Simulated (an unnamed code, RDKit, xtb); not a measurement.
# Isomers of C6H9FN+, a sample narrowed down

Which of a sample of isomers of C6H9FN+ (charge +1) is the most stable in the gas at 298.15 K, and what are its properties? The sample is small against all isomers, and the most stable one of this formula need not be in it.

Plan: many cheap relaxations first (GFN2-xTB), then density-functional screening, relaxation at B3LYP-D3(BJ)/def2-SVP, vibrations (at GFN2-xTB) and a final energy. The numbers are computed, not measured.

### 1 Drawing up candidates

Isomers were taken from a list of plausible structures; this is a sample, not all of them. That gives 7 candidates.

| label | SMILES | spin |
| --- | --- | --- |
| c029 | C#CC/[N+](C)=C/CF | singlet |
| c057 | CC#C[C@@]1(F)C[C@H]1[NH3+] | singlet |
| c172 | CC#[N+]C/C(C)=C\F | singlet |
| c622 | C#C[C@H](CF)[N+](=C)C | singlet |
| c719 | C[N+]#CCC1(F)CC1 | singlet |
| c802 | C#[N+]C/C(F)=C/CC | singlet |
| c959 | C#CC(CF)=[N+](C)C | singlet |

Candidates are built by distance geometry, with a force field where one applies, in up to four conformers (letters a to d).

### 2 Search with GFN2-xTB

All 16 starts are relaxed the same way. One of them, c057a (taken from a list of plausible isomers, embedded by distance geometry and MMFF94), in full:

start.xyz

```xyz
17
c057a
C     -0.113195    -0.831012     4.045297
C      0.296609    -0.810681     2.654361
C      0.610541    -0.928930     1.503781
C      1.036919    -0.995649     0.137044
C      0.128424    -0.501625    -0.924598
C      1.436584     0.245256    -0.604445
F      1.780676    -2.117262    -0.201224
N      1.295664     1.600498     0.083772
H     -0.295078    -1.817559     4.429576
H     -1.039316    -0.224642     4.171602
H      0.663332    -0.379023     4.674569
H      0.069326    -1.020251    -1.882720
H     -0.816068    -0.036249    -0.651694
H      2.208700     0.163090    -1.311701
H      1.177009     2.327415    -0.667695
H      0.497462     1.635870     0.701811
H      2.139957     1.820922     0.569037
```

On the command line:

```console
$ xtb start.xyz --gfn 2 --opt --chrg 1
```

The log of the run, cut to the lines that bear on the results:

```text
* xtb version 6.7.1
[...]
          :  # basis functions                  41          :
[...]
          :  # electrons                        44          :
[...]
          :  Hamiltonian                  GFN2-xTB          :
[...]
          :  net charge                          1          :
          :  unpaired electrons                  0          :
[...]
   *** convergence criteria satisfied after 11 iterations ***
[...]
   *** GEOMETRY OPTIMIZATION CONVERGED AFTER 21 ITERATIONS ***
[...]
   *** convergence criteria satisfied after 3 iterations ***
[...]
         ::                     SUMMARY                     ::
         :::::::::::::::::::::::::::::::::::::::::::::::::::::
         :: total energy             -24.558480702938 Eh    ::
         :: gradient norm              0.000528605688 Eh/a0 ::
         :: HOMO-LUMO gap              5.792337267075 eV    ::
         ::.................................................::
         :: SCC energy               -24.934557100487 Eh    ::
         :: -> isotropic ES            0.121931545520 Eh    ::
         :: -> anisotropic ES         -0.011810239039 Eh    ::
         :: -> anisotropic XC          0.010367216585 Eh    ::
         :: -> dispersion             -0.009137870484 Eh    ::
         :: repulsion energy           0.376076397549 Eh    ::
         :: add. restraining           0.000000000000 Eh    ::
         :: total charge               1.000000000000 e     ::
         :::::::::::::::::::::::::::::::::::::::::::::::::::::
[...]
        22        2.0000           -0.5513924             -15.0042 (HOMO)
        23                         -0.3385280              -9.2118 (LUMO)
[...]
          | TOTAL ENERGY              -24.558480702938 Eh   |
          | GRADIENT NORM               0.000528605688 Eh/α |
          | HOMO-LUMO GAP               5.792337267075 eV   |
           -------------------------------------------------
[...]
```

### 3 The minima found

16 of the 16 relaxations converged; 1 ended on a minimum already found. 15 distinct structures remain:

```
label  start                SMILES after     spin  energy (kcal/mol)
c172b  drawn           CC#[N+]C/C(C)=C\F  singlet                0.0
c172a  drawn           CC#[N+]C/C(C)=C\F  singlet                0.0
c719a  drawn            C[N+]#CCC1(F)CC1  singlet                5.9
c719b  drawn            C[N+]#CCC1(F)CC1  singlet                9.3
c959a  drawn           C#CC(CF)=[N+](C)C  singlet               14.3
c029b  drawn           C#CC/[N+](C)=C/CF  singlet               23.9
c029a  drawn           C#CC/[N+](C)=C/CF  singlet               24.0
c622b  drawn       C#C[C@H](CF)[N+](=C)C  singlet               26.4
c622a  drawn       C#C[C@H](CF)[N+](=C)C  singlet               27.0
c622c  drawn       C#C[C@H](CF)[N+](=C)C  singlet               27.9
c802b  drawn           C#[N+]C/C(F)=C/CC  singlet               29.4
c802d  drawn           C#[N+]C/C(F)=C/CC  singlet               30.7
c802a  drawn           C#[N+]C/C(F)=C/CC  singlet               32.8
c057a  drawn  CC#C[C@@]1(F)C[C@H]1[NH3+]  singlet               34.1
c802c  drawn           C#[N+]C/C(F)=C/CC  singlet               34.2
```

### 4 Screening with a density functional

A choice of the minima (the low ones first, few conformers of a pattern, up to a cap) and the lowest that fell apart get a single point at r2SCAN-D4/def2-SVP on the tight-binding geometry, and one at HF/STO-3G for comparison. The lowest singlets are also tried as triplets at the same geometry (label ending in t). The first, c172b:

input.yaml

```yaml
crystal:
  periodic: [false, false, false]
  atoms:
    - {symbol: C, position_ang: [0.897434, -1.994795, 3.740344]}
    - {symbol: C, position_ang: [0.666317, -1.576252, 2.426286]}
    - {symbol: C, position_ang: [0.287874, -0.688036, 0.087932]}
    - {symbol: C, position_ang: [0.625953, 0.789673, -0.019557]}
    - {symbol: C, position_ang: [0.434233, 1.330526, -1.399410]}
    - {symbol: C, position_ang: [1.046054, 1.558507, 0.971742]}
    - {symbol: F, position_ang: [1.232343, 1.113806, 2.229452]}
    - {symbol: N, position_ang: [0.474066, -1.234625, 1.344770]}
    - {symbol: H, position_ang: [1.662714, -2.774149, 3.765027]}
    - {symbol: H, position_ang: [-0.022581, -2.379580, 4.186710]}
    - {symbol: H, position_ang: [1.244290, -1.135375, 4.322820]}
    - {symbol: H, position_ang: [-0.762679, -0.838410, -0.191295]}
    - {symbol: H, position_ang: [0.909522, -1.251903, -0.618898]}
    - {symbol: H, position_ang: [0.680699, 2.386364, -1.434042]}
    - {symbol: H, position_ang: [1.069679, 0.804345, -2.109777]}
    - {symbol: H, position_ang: [-0.598721, 1.206450, -1.720064]}
    - {symbol: H, position_ang: [1.279525, 2.606555, 0.873384]}
basis:
  gaussian:
    orbitals: def2-SVP
total_charge: 1
hamiltonian:
  xc: r2scan
  dispersion: d4
scf:
  lower_state_search: off
```

On the command line:

```console
$ dft run input.yaml --threads 4 --pin off --max-ram 7830MiB --events-out events.jsonl --progress --plain --runs-dir runs
```

The log of the run, cut to the lines that bear on the results:

```text
Warning: RAYON_NUM_THREADS=4 ignored (pool sized by the plan → 4); use --threads N
Functional definition: r2SCAN
  name "r2SCAN"
[...]
1790 factors; their error is unknown
[...]
mean field -10553.49117886 eV, -387.8336474098 hartree, gradient 5.8e-6 eV, S^2 0.000000; 0 other end points of the search recorded, 0 dependent functions left out
reference -10553.49119011 eV, -387.8336478232 hartree; 30, 30 occupied and 127, 127 virtual orbitals, 1790 factors
Total energy: -10553.58175219 eV, -387.8369759183 hartree
Checks for a lower state left out: stability, starts, cluster_reference, orbital_swaps, neighbouring_geometries, increment
```

Run time: 1.9 s. Hardware: 4 threads of Arm Neoverse V2, shared host; peak memory 0.21 GiB.

Relative energies in kcal/mol, each column from its lowest structure that stays in one piece:

```csv
label,SMILES,spin,GFN2-xTB,HF/STO-3G,r2SCAN-D4/def2-SVP
c172a,CC#[N+]C/C(C)=C\F,singlet,0.0,0.0,0.0
c172b,CC#[N+]C/C(C)=C\F,singlet,0.0,0.0,0.1
c719a,C[N+]#CCC1(F)CC1,singlet,5.9,2.7,7.9
c719b,C[N+]#CCC1(F)CC1,singlet,9.3,6.9,11.4
c959a,C#CC(CF)=[N+](C)C,singlet,14.3,15.1,22.2
c802b,C#[N+]C/C(F)=C/CC,singlet,29.4,23.3,24.4
c029a,C#CC/[N+](C)=C/CF,singlet,24.0,23.9,32.2
c029b,C#CC/[N+](C)=C/CF,singlet,23.9,24.2,32.4
c622b,C#C[C@H](CF)[N+](=C)C,singlet,26.4,26.7,33.0
c622a,C#C[C@H](CF)[N+](=C)C,singlet,27.0,26.5,33.0
c172at,CC#[N+]C/C(C)=C\F,triplet,–,–,94.4
c719at,C[N+]#CCC1(F)CC1,triplet,–,–,134.7
```

### 5 Relaxing the best candidates

3 candidates are relaxed at B3LYP-D3(BJ)/def2-SVP (chosen among the lowest in one piece, one conformer a pattern). The first, c172a:

input.yaml

```yaml
crystal:
  periodic: [false, false, false]
  atoms:
    - {symbol: C, position_ang: [-0.802130, -0.725409, -3.715632]}
    - {symbol: C, position_ang: [-0.206825, -0.800959, -2.451802]}
    - {symbol: C, position_ang: [0.750908, -0.874667, -0.111577]}
    - {symbol: C, position_ang: [0.067766, 0.153718, 0.776653]}
    - {symbol: C, position_ang: [0.874575, 0.554055, 1.967383]}
    - {symbol: C, position_ang: [-1.142885, 0.641079, 0.555303]}
    - {symbol: F, position_ang: [-1.888460, 0.291852, -0.510181]}
    - {symbol: "N", position_ang: [0.286442, -0.879279, -1.415282]}
    - {symbol: H, position_ang: [-0.552957, -1.606885, -4.311019]}
    - {symbol: H, position_ang: [-1.888062, -0.671577, -3.592138]}
    - {symbol: H, position_ang: [-0.460135, 0.169823, -4.240758]}
    - {symbol: H, position_ang: [1.827987, -0.675519, -0.137427]}
    - {symbol: H, position_ang: [0.598103, -1.879793, 0.302567]}
    - {symbol: H, position_ang: [1.777964, 1.078765, 1.659563]}
    - {symbol: H, position_ang: [1.174848, -0.323820, 2.536845]}
    - {symbol: H, position_ang: [0.301792, 1.208387, 2.616040]}
    - {symbol: H, position_ang: [-1.643373, 1.356182, 1.188064]}
basis:
  gaussian: {orbitals: def2-SVP}
total_charge: 1
hamiltonian: {xc: {name: B3LYP}, dispersion: d3bj}
scf: {lower_state_search: off}
relax: {f_tol: 0.006}
```

On the command line:

```console
$ dft run input.yaml --threads 4 --pin off --max-ram 7830MiB --events-out events.jsonl --progress --plain --runs-dir runs
```

The log of the run:

```text
Warning: RAYON_NUM_THREADS=4 ignored (pool sized by the plan → 4); use --threads N
The last accepted step is kept in runs//last_step.txt (removed where the run ends without a failure and the disk answers)
Functional definition: B3LYP
  name "B3LYP"
  parameter a0 = 0.2
  parameter ax = 0.72
  parameter ac = 0.81
  exchange = (1 - a0 - ax)*slater_x + ax*b88_x + a0*exact_x
  correlation = (1 - ac)*vwn_rpa_c + ac*lyp_c
these checks for a lower state are left out or cut short: stability, starts, cluster_reference, orbital_swaps, neighbouring_geometries, increment
1795 factors; integrals over basis functions are off by at most 3.2e-4 eV
mean field evaluation 1: about -10545.2907 eV, gradient 7.8e1 eV
mean field evaluation 2: about -10535.9908 eV, gradient 1.0e2 eV
mean field evaluation 4: about -10559.4794 eV, gradient 4.8e0 eV
mean field evaluation 8: about -10559.5797 eV, gradient 3.5e-1 eV
mean field evaluation 16: about -10559.5800 eV, gradient 2.7e-5 eV
mean field -10559.58001034 eV, -388.0574078395 hartree, gradient 6.0e-6 eV, S^2 0.000000; 0 other end points of the search recorded, 0 dependent functions left out
the calculation of the forces begins
reference -10559.58031530 eV, -388.0574190467 hartree; 30, 30 occupied and 127, 127 virtual orbitals, 1795 factors
relax step   1: F+E_penalty+E_count = -10560.21079954 eV  Δ(F+E_penalty+E_count) = +0.000e0 eV  max|allowed force component| = 1.719e0 eV/Å  Δτ_max = 0.0000 Å  (16 SCF iters, accepted)
these checks for a lower state are left out or cut short: stability, starts, cluster_reference, orbital_swaps, neighbouring_geometries, increment
1795 factors; integrals over basis functions are off by at most 3.4e-4 eV
mean field -10559.67580563 eV, -388.0609282516 hartree, gradient 2.9e-6 eV, S^2 0.000000; 0 other end points of the search recorded, 0 dependent functions left out
the calculation of the forces begins
reference -10559.67611258 eV, -388.0609395318 hartree; 30, 30 occupied and 127, 127 virtual orbitals, 1795 factors
relax step   2: F+E_penalty+E_count = -10560.29950040 eV  Δ(F+E_penalty+E_count) = -8.870e-2 eV  max|allowed force component| = 8.250e-1 eV/Å  Δτ_max = 0.0621 Å  (21 SCF iters, accepted)
these checks for a lower state are left out or cut short: stability, starts, cluster_reference, orbital_swaps, neighbouring_geometries, increment
1795 factors; integrals over basis functions are off by at most 3.5e-4 eV
mean field evaluation 32: about -10559.6960 eV, gradient 3.0e-6 eV
mean field -10559.69603077 eV, -388.0616715117 hartree, gradient 2.9e-6 eV, S^2 0.000000; 0 other end points of the search recorded, 0 dependent functions left out
the calculation of the forces begins
reference -10559.69633939 eV, -388.0616828533 hartree; 30, 30 occupied and 127, 127 virtual orbitals, 1795 factors
relax step   3: F+E_penalty+E_count = -10560.31659589 eV  Δ(F+E_penalty+E_count) = -1.710e-2 eV  max|allowed force component| = 2.088e-1 eV/Å  Δτ_max = 0.0608 Å  (21 SCF iters, accepted)
[... from here on, the SCF cycles and remarks between the steps are left out ...]
relax step   4: F+E_penalty+E_count = -10560.32100506 eV  Δ(F+E_penalty+E_count) = -4.409e-3 eV  max|allowed force component| = 4.715e-1 eV/Å  Δτ_max = 0.0913 Å  (21 SCF iters, accepted)
relax step   5: F+E_penalty+E_count = -10560.32312944 eV  Δ(F+E_penalty+E_count) = -2.124e-3 eV  max|allowed force component| = 1.311e-1 eV/Å  Δτ_max = 0.0299 Å  (22 SCF iters, accepted)
relax step   6: F+E_penalty+E_count = -10560.32466534 eV  Δ(F+E_penalty+E_count) = -1.536e-3 eV  max|allowed force component| = 9.416e-2 eV/Å  Δτ_max = 0.0463 Å  (21 SCF iters, accepted)
relax step   7: F+E_penalty+E_count = -10560.32656002 eV  Δ(F+E_penalty+E_count) = -1.895e-3 eV  max|allowed force component| = 5.393e-2 eV/Å  Δτ_max = 0.0781 Å  (20 SCF iters, accepted)
relax step   8: F+E_penalty+E_count = -10560.32738361 eV  Δ(F+E_penalty+E_count) = -8.236e-4 eV  max|allowed force component| = 9.265e-2 eV/Å  Δτ_max = 0.0633 Å  (20 SCF iters, accepted)
relax step   9: F+E_penalty+E_count = -10560.32823817 eV  Δ(F+E_penalty+E_count) = -8.546e-4 eV  max|allowed force component| = 8.268e-2 eV/Å  Δτ_max = 0.0355 Å  (20 SCF iters, accepted)
relax step  10: F+E_penalty+E_count = -10560.32977474 eV  Δ(F+E_penalty+E_count) = -1.537e-3 eV  max|allowed force component| = 7.070e-2 eV/Å  Δτ_max = 0.0892 Å  (21 SCF iters, accepted)
relax step  11: F+E_penalty+E_count = -10560.33042887 eV  Δ(F+E_penalty+E_count) = -6.541e-4 eV  max|allowed force component| = 9.276e-2 eV/Å  Δτ_max = 0.0824 Å  (21 SCF iters, accepted)
relax step  12: F+E_penalty+E_count = -10560.33010859 eV  Δ(F+E_penalty+E_count) = +3.203e-4 eV  max|allowed force component| = 1.232e-1 eV/Å  Δτ_max = 0.0619 Å  (20 SCF iters, rejected (line search))
relax step  13: F+E_penalty+E_count = -10560.33158220 eV  Δ(F+E_penalty+E_count) = -1.153e-3 eV  max|allowed force component| = 7.268e-2 eV/Å  Δτ_max = 0.0302 Å  (21 SCF iters, accepted)
relax step  14: F+E_penalty+E_count = -10560.33243447 eV  Δ(F+E_penalty+E_count) = -8.523e-4 eV  max|allowed force component| = 4.657e-2 eV/Å  Δτ_max = 0.0555 Å  (20 SCF iters, accepted)
relax step  15: F+E_penalty+E_count = -10560.33307732 eV  Δ(F+E_penalty+E_count) = -6.428e-4 eV  max|allowed force component| = 3.711e-2 eV/Å  Δτ_max = 0.0632 Å  (21 SCF iters, accepted)
relax step  16: F+E_penalty+E_count = -10560.33341908 eV  Δ(F+E_penalty+E_count) = -3.418e-4 eV  max|allowed force component| = 3.330e-2 eV/Å  Δτ_max = 0.0316 Å  (22 SCF iters, accepted)
relax step  17: F+E_penalty+E_count = -10560.33372510 eV  Δ(F+E_penalty+E_count) = -3.060e-4 eV  max|allowed force component| = 1.924e-2 eV/Å  Δτ_max = 0.0273 Å  (22 SCF iters, accepted)
relax step  18: F+E_penalty+E_count = -10560.33388627 eV  Δ(F+E_penalty+E_count) = -1.612e-4 eV  max|allowed force component| = 1.551e-2 eV/Å  Δτ_max = 0.0261 Å  (22 SCF iters, accepted)
relax step  19: F+E_penalty+E_count = -10560.33398760 eV  Δ(F+E_penalty+E_count) = -1.013e-4 eV  max|allowed force component| = 2.255e-2 eV/Å  Δτ_max = 0.0379 Å  (22 SCF iters, accepted)
relax step  20: F+E_penalty+E_count = -10560.33397492 eV  Δ(F+E_penalty+E_count) = +1.268e-5 eV  max|allowed force component| = 2.928e-2 eV/Å  Δτ_max = 0.0343 Å  (22 SCF iters, rejected (line search))
relax step  21: F+E_penalty+E_count = -10560.33410370 eV  Δ(F+E_penalty+E_count) = -1.161e-4 eV  max|allowed force component| = 9.384e-3 eV/Å  Δτ_max = 0.0168 Å  (14 SCF iters, accepted)
relax step  22: F+E_penalty+E_count = -10560.33415269 eV  Δ(F+E_penalty+E_count) = -4.899e-5 eV  max|allowed force component| = 1.149e-2 eV/Å  Δτ_max = 0.0211 Å  (23 SCF iters, accepted)
relax step  23: F+E_penalty+E_count = -10560.33418771 eV  Δ(F+E_penalty+E_count) = -3.502e-5 eV  max|allowed force component| = 1.549e-2 eV/Å  Δτ_max = 0.0194 Å  (14 SCF iters, accepted)
relax step  24: F+E_penalty+E_count = -10560.33421444 eV  Δ(F+E_penalty+E_count) = -2.673e-5 eV  max|allowed force component| = 1.668e-2 eV/Å  Δτ_max = 0.0145 Å  (14 SCF iters, accepted)
relax step  25: F+E_penalty+E_count = -10560.33424049 eV  Δ(F+E_penalty+E_count) = -2.605e-5 eV  max|allowed force component| = 1.191e-2 eV/Å  Δτ_max = 0.0142 Å  (14 SCF iters, accepted)
relax step  26: F+E_penalty+E_count = -10560.33425899 eV  Δ(F+E_penalty+E_count) = -1.851e-5 eV  max|allowed force component| = 4.433e-3 eV/Å  Δτ_max = 0.0128 Å  (14 SCF iters, accepted)
relax step  27: F+E_penalty+E_count = -10560.33427239 eV  Δ(F+E_penalty+E_count) = -1.340e-5 eV  max|allowed force component| = 4.444e-3 eV/Å  Δτ_max = 0.0186 Å  (14 SCF iters, accepted)
relax step  28: F+E_penalty+E_count = -10560.33426699 eV  Δ(F+E_penalty+E_count) = +5.400e-6 eV  max|allowed force component| = 1.227e-2 eV/Å  Δτ_max = 0.0317 Å  (22 SCF iters, rejected (line search))
relax step  29: F+E_penalty+E_count = -10560.33423933 eV  Δ(F+E_penalty+E_count) = +3.306e-5 eV  max|allowed force component| = 3.066e-2 eV/Å  Δτ_max = 0.0155 Å  (14 SCF iters, rejected (line search))
relax step  30: F+E_penalty+E_count = -10560.33428272 eV  Δ(F+E_penalty+E_count) = -1.033e-5 eV  max|allowed force component| = 3.205e-3 eV/Å  Δτ_max = 0.0077 Å  (13 SCF iters, accepted)
these checks for a lower state are left out or cut short: stability, starts, cluster_reference, orbital_swaps, neighbouring_geometries, increment
1795 factors; integrals over basis functions are off by at most 3.6e-4 eV
mean field -10559.71715317 eV, -388.0624477455 hartree, gradient 3.0e-6 eV, S^2 0.000000; 0 other end points of the search recorded, 0 dependent functions left out
the calculation of the forces begins
reference -10559.71746031 eV, -388.0624590328 hartree; 30, 30 occupied and 127, 127 virtual orbitals, 1795 factors
relax step  31: F+E_penalty+E_count = -10560.33428927 eV  Δ(F+E_penalty+E_count) = -6.550e-6 eV  max|allowed force component| = 2.765e-3 eV/Å  Δτ_max = 0.0154 Å  (13 SCF iters, accepted)
Total energy: -10560.33459642 eV, -388.0851383665 hartree
Atom 0 at    -0.663423    -0.563146    -3.799931 Å, force     0.000490     0.000414     0.000297 eV/Å
Atom 1 at    -0.165907    -0.753857    -2.457730 Å, force    -0.001707    -0.001120     0.000442 eV/Å
Atom 2 at     0.583019    -1.049598     0.000155 Å, force    -0.001663    -0.000016    -0.002455 eV/Å
Atom 3 at     0.030767     0.077797     0.855908 Å, force     0.000469     0.000010     0.000304 eV/Å
Atom 4 at     0.981264     0.770097     1.789183 Å, force    -0.000736    -0.000438    -0.000538 eV/Å
Atom 5 at    -1.268822     0.378337     0.780642 Å, force     0.001987     0.001204     0.000768 eV/Å
Atom 6 at    -2.077448    -0.274829    -0.068295 Å, force    -0.000860    -0.000553    -0.000413 eV/Å
Atom 7 at     0.221644    -0.904357    -1.386809 Å, force     0.002765     0.000954     0.001874 eV/Å
Atom 8 at    -0.587469    -1.509932    -4.358850 Å, force    -0.000117     0.000432    -0.000126 eV/Å
Atom 9 at    -1.719069    -0.249440    -3.747205 Å, force     0.000405    -0.000187    -0.000288 eV/Å
Atom 10 at    -0.070222     0.214439    -4.307564 Å, force    -0.000399    -0.000350     0.000218 eV/Å
Atom 11 at     1.681827    -1.080818     0.038154 Å, force     0.000011    -0.000150     0.000282 eV/Å
Atom 12 at     0.204356    -2.038964     0.308761 Å, force    -0.000096     0.000040    -0.000015 eV/Å
Atom 13 at     1.794376     1.267634     1.234288 Å, force    -0.000073     0.000085    -0.000051 eV/Å
Atom 14 at     1.447344     0.052233     2.484977 Å, force     0.000100     0.000159    -0.000090 eV/Å
Atom 15 at     0.463250     1.530560     2.389521 Å, force     0.000036    -0.000110     0.000012 eV/Å
Atom 16 at    -1.779931     1.149797     1.361398 Å, force    -0.000613    -0.000373    -0.000222 eV/Å
Dipole moment:     0.354792    -0.211572    -1.009860 e Å
Checks for a lower state left out: stability, starts, cluster_reference, orbital_swaps, neighbouring_geometries, increment
```

Wall time 69 s (4 threads of Arm Neoverse V2, shared host); peak memory 0.43 GiB.

Energy change by step (eV): 0.0000, -0.0887, -0.1058, -0.1102, -0.1123, -0.1139, -0.1158, -0.1166, -0.1174, -0.1190, -0.1196, -0.1193, -0.1208, -0.1216, -0.1223, -0.1226, -0.1229, -0.1231, -0.1232, -0.1232, -0.1233, -0.1234, -0.1234, -0.1234, -0.1234, -0.1235, -0.1235, -0.1235, -0.1234, -0.1235.

After the run. Bond lengths: C1–C2 1.444 Å, C3–C4 1.519 Å, C4–C5 1.501 Å, C4–C6 1.336 Å, C6–F7 1.342 Å, C2–N8 1.149 Å, C3–N8 1.441 Å, C1–H9 1.102 Å, C1–H10 1.103 Å, C1–H11 1.102 Å, C3–H12 1.100 Å, C3–H13 1.103 Å, C5–H14 1.103 Å, C5–H15 1.103 Å, C5–H16 1.099 Å, C6–H17 1.093 Å. Some angles: C1–C2–N8 179.6°, C3–C4–C5 117.5°, C3–C4–C6 119.3°, C5–C4–C6 123.2°, C4–C3–N8 112.1°, C4–C6–F7 120.8°, C2–N8–C3 174.5°, C2–C1–H9 109.5°, C2–C1–H10 108.8°, C2–C1–H11 109.6°.

(Part 1 of 2 ends here.)
